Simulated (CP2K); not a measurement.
# CH4OSn (SMILES [CH3][Sn][OH]) at GFN1-xTB

What is the vertical electron affinity of CH4OSn at GFN1-xTB? 

Program for the calculation: CP2K 2026.2.

2 further runs of the same task are left out: 2 set aside as unsound or not needed.

**1. The structure to begin with**

CH4OSn: 7 atoms, total charge 0, spin state singlet. SMILES: `[CH3][Sn][OH]`. The shape comes from GFN2-xTB, which is rough for such elements, and wasn't checked as a minimum. This is one conformer, not always the lowest.

Bond lengths: C1–Sn2 2.283 Å, Sn2–O3 2.028 Å, C1–H4 1.093 Å, C1–H5 1.091 Å, C1–H6 1.092 Å, O3–H7 0.954 Å. Angles: C1–Sn2–O3 97.0°, Sn2–C1–H4 110.1°, Sn2–C1–H5 113.8°, Sn2–C1–H6 111.2°, Sn2–O3–H7 125.2°, H4–C1–H5 106.9°, H4–C1–H6 107.1°, H5–C1–H6 107.5°.

**2. Energy and forces at GFN1-xTB**

The input, qs.inp:

```
&GLOBAL
    PROJECT qs
    RUN_TYPE ENERGY_FORCE
    PRINT_LEVEL MEDIUM
&END GLOBAL
&FORCE_EVAL
    METHOD QUICKSTEP
    &DFT
        &QS
            METHOD XTB
            EPS_DEFAULT 1.0E-10
            &XTB
                GFN_TYPE TBLITE
                &TBLITE
                    METHOD GFN1
                &END TBLITE
                CHECK_ATOMIC_CHARGES F
            &END XTB
        &END QS
        &POISSON
            PERIODIC NONE
            POISSON_SOLVER ANALYTIC
        &END POISSON
        &SCF
            SCF_GUESS ATOMIC
            EPS_SCF 1.0E-06
            MAX_SCF 150
            ADDED_MOS 8
            &DIAGONALIZATION
                ALGORITHM STANDARD
            &END DIAGONALIZATION
            &MIXING
                METHOD DIRECT_P_MIXING
                ALPHA 0.4
            &END MIXING
        &END SCF
        &PRINT
            &MOMENTS
                PERIODIC F
                REFERENCE COM
                MAX_MOMENT 1
            &END MOMENTS
            &MO ON
                ENERGIES T
                OCCUPATION_NUMBERS T
                NDIGITS 6
                &EACH
                    QS_SCF 0
                &END EACH
                ADD_LAST NUMERIC
            &END MO
            &HIRSHFELD OFF
            &END HIRSHFELD
        &END PRINT
    &END DFT
    &SUBSYS
        &CELL
            ABC 19.4 18.7 18.3
            PERIODIC NONE
        &END CELL
        &COORD
            C     -0.847950     0.506590    -0.276650
            Sn     1.269760     0.137730    -1.044520
            O      1.889060    -1.035340     0.489090
            H     -1.510670    -0.301560    -0.597880
            H     -1.288660     1.438970    -0.632880
            H     -0.873470     0.526870     0.814740
            H      1.361930    -1.273260     1.248100
        &END COORD
        &TOPOLOGY
            &CENTER_COORDINATES
            &END CENTER_COORDINATES
        &END TOPOLOGY
    &END SUBSYS
    &PRINT
        &FORCES ON
        &END FORCES
    &END PRINT
&END FORCE_EVAL
```

Run with:

```bash
$ OMP_NUM_THREADS=1 cp2k.psmp qs.inp > qs.out
```

Log:

```text
CP2K| version string:                                       CP2K version 2026.2
[...]
 GLOBAL| Method name                                                        CP2K
[...]
 GLOBAL| Run type                                                   ENERGY_FORCE
[...]
                             - Atoms:                                          7
[...]
                             - Spherical basis functions:                     25
[...]
 Number of electrons:                                                         18
[...]
  *** SCF run converged in    14 steps ***
[...]
  Fermi energy:                                                -0.31031279948830
[...]
 TB_DIPOLE| Moment [Debye]          0.10308815       0.97390874      -1.67565686
 TB_DIPOLE| Derivative [a.u.]       0.00000000       0.00000000       0.00000000
[...]
 ENERGY| Total FORCE_EVAL ( QS ) energy [hartree]            -11.468384299581674
 FORCES| Atomic forces [hartree/bohr]
 FORCES|   Atom     x               y               z               |f|
 FORCES|      1  9.82808456E-04 -1.82631270E-03  1.64257945E-03   2.64563750E-03
 FORCES|      2  3.29343676E-03 -3.00624116E-03  2.84463281E-03   5.28924828E-03
 FORCES|      3 -1.28014857E-02  7.50580340E-03 -3.73976960E-03   1.53036269E-02
 FORCES|      4  1.23108448E-03  1.79326480E-03  9.05557503E-04   2.35614134E-03
 FORCES|      5  1.65201161E-03 -1.62131287E-03  2.17552767E-04   2.32489290E-03
 FORCES|      6 -1.04895823E-03  1.23694636E-04 -2.13980659E-03   2.38629126E-03
 FORCES|      7  6.69110259E-03 -2.96889611E-03  2.69253661E-04   7.32514133E-03
 FORCES| Sum    -2.51534904E-17 -2.99239800E-17  5.95769094E-17
 FORCES| Total atomic force                                       7.12569350E-17
[...]
```

Run time: 0.45 s. Hardware: 1 thread of Arm Neoverse N1, shared host; peak memory 0.14 GiB.

**3. The doublet anion**

The input, run.inp:

```
&GLOBAL
 PROJECT run
 RUN_TYPE ENERGY_FORCE
 PRINT_LEVEL MEDIUM
&END GLOBAL

&FORCE_EVAL
 METHOD QUICKSTEP
 &DFT
  CHARGE -1
  MULTIPLICITY 2
  LSD T
  &QS
   METHOD XTB
   EPS_DEFAULT 1.0E-10
   &XTB
    GFN_TYPE TBLITE
    &TBLITE
     METHOD GFN1
    &END TBLITE
    CHECK_ATOMIC_CHARGES F
   &END XTB
  &END QS
  &POISSON
   PERIODIC NONE
   POISSON_SOLVER ANALYTIC
  &END POISSON
  &SCF
   SCF_GUESS ATOMIC
   EPS_SCF 1.0E-06
   MAX_SCF 150
   ADDED_MOS 4
   &DIAGONALIZATION
    ALGORITHM STANDARD
   &END DIAGONALIZATION
   &MIXING
    METHOD DIRECT_P_MIXING
    ALPHA 0.4
   &END MIXING
   &SMEAR ON
    METHOD FERMI_DIRAC
    ELECTRONIC_TEMPERATURE [K] 300
   &END SMEAR
  &END SCF
  &PRINT
   &MOMENTS
    PERIODIC F
    REFERENCE COM
    MAX_MOMENT 1
   &END MOMENTS
   &MO ON
    ENERGIES T
    OCCUPATION_NUMBERS T
    NDIGITS 6
    &EACH
     QS_SCF 0
    &END EACH
    ADD_LAST NUMERIC
   &END MO
   &HIRSHFELD OFF
   &END HIRSHFELD
  &END PRINT
 &END DFT
 &SUBSYS
  &CELL
   ABC [angstrom] 19.4 18.7 18.3
   PERIODIC NONE
  &END CELL
  &COORD
   C     -0.847950     0.506590    -0.276650
   Sn     1.269760     0.137730    -1.044520
   O      1.889060    -1.035340     0.489090
   H     -1.510670    -0.301560    -0.597880
   H     -1.288660     1.438970    -0.632880
   H     -0.873470     0.526870     0.814740
   H      1.361930    -1.273260     1.248100
  &END COORD
  &TOPOLOGY
   &CENTER_COORDINATES
   &END CENTER_COORDINATES
  &END TOPOLOGY
 &END SUBSYS
 &PRINT
  &FORCES ON
  &END FORCES
 &END PRINT
&END FORCE_EVAL
```

Run with:

```bash
$ OMP_NUM_THREADS=1 cp2k.psmp -i run.inp > run.out 2>&1
```

Log:

```text
CP2K| version string:                                       CP2K version 2026.2
[...]
 GLOBAL| Method name                                                        CP2K
[...]
 GLOBAL| Run type                                                   ENERGY_FORCE
[...]
                             - Atoms:                                          7
[...]
                             - Spherical basis functions:                     25
[...]
 Number of electrons:                                                         10
[...]
  *** SCF run converged in    14 steps ***
[...]
  Fermi energy:                                                -0.02077063693131
[...]
 TB_DIPOLE| Moment [Debye]          1.59178072       0.95859206      -2.51064911
 TB_DIPOLE| Derivative [a.u.]       0.00000000       0.00000000       0.00000000
[...]
 ENERGY| Total FORCE_EVAL ( QS ) energy [hartree]            -11.624676476766181
 FORCES| Atomic forces [hartree/bohr]
 FORCES|   Atom     x               y               z               |f|
 FORCES|      1 -1.52889140E-02 -2.28514727E-03  7.46185243E-03   1.71654313E-02
 FORCES|      2  9.53583432E-03  1.91088070E-02 -3.55698347E-02   4.14884536E-02
 FORCES|      3  4.61447839E-03 -2.05206621E-02  3.10726335E-02   3.75219874E-02
 FORCES|      4 -2.05320028E-03  3.63884694E-04  8.04520019E-04   2.23501586E-03
 FORCES|      5  6.93244137E-04  1.82839034E-03 -5.93781935E-04   2.04356934E-03
 FORCES|      6 -1.52838322E-03  9.41777747E-04  5.97201237E-04   1.89196985E-03
 FORCES|      7  4.02694069E-03  5.62949552E-04 -3.77259056E-03   5.54667496E-03
 FORCES| Sum     1.56125113E-16 -2.91650384E-17 -1.99493200E-17
 FORCES| Total atomic force                                       1.60073813E-16
[...]
```

Run time: 0.47 s. Hardware: 1 thread of Arm Neoverse N1, shared host; peak memory 0.14 GiB.

**4. Results**

Level: GFN1-xTB.

| quantity | value |
| --- | --- |
| singlet CH4OSn: total energy | -11.46838 Eh |
| singlet CH4OSn: dipole moment (from atomic charges alone) | 1.94 D |
| singlet CH4OSn: HOMO energy | -10.80 eV |
| singlet CH4OSn: LUMO energy | -7.55 eV |
| singlet CH4OSn: HOMO–LUMO gap | 3.25 eV |
| singlet CH4OSn: largest force on an atom | 0.787 eV/Å |
| doublet anion: total energy | -11.62468 Eh |
| doublet anion: HOMO energy (highest over α and β) | -0.86 eV |
| doublet anion: LUMO energy (lowest over α and β) | -0.27 eV |
| doublet anion: largest force on an atom | 2.133 eV/Å |
| vertical electron affinity (to the doublet anion) | 4.253 eV |

At fixed nuclei the extra electron is bound by 4.25 eV (98 kcal/mol). The largest force (singlet CH4OSn) is 0.79 eV/Å: the shape isn't a stationary point for this species at this level. A minimal valence basis can't be trusted even for the sign of an electron affinity. xTB total energies overstate such differences by several eV unless an empirical shift is taken off; none is applied here. The dipole (singlet CH4OSn) comes from point charges on the atoms alone, without atomic dipoles, so it is partial.
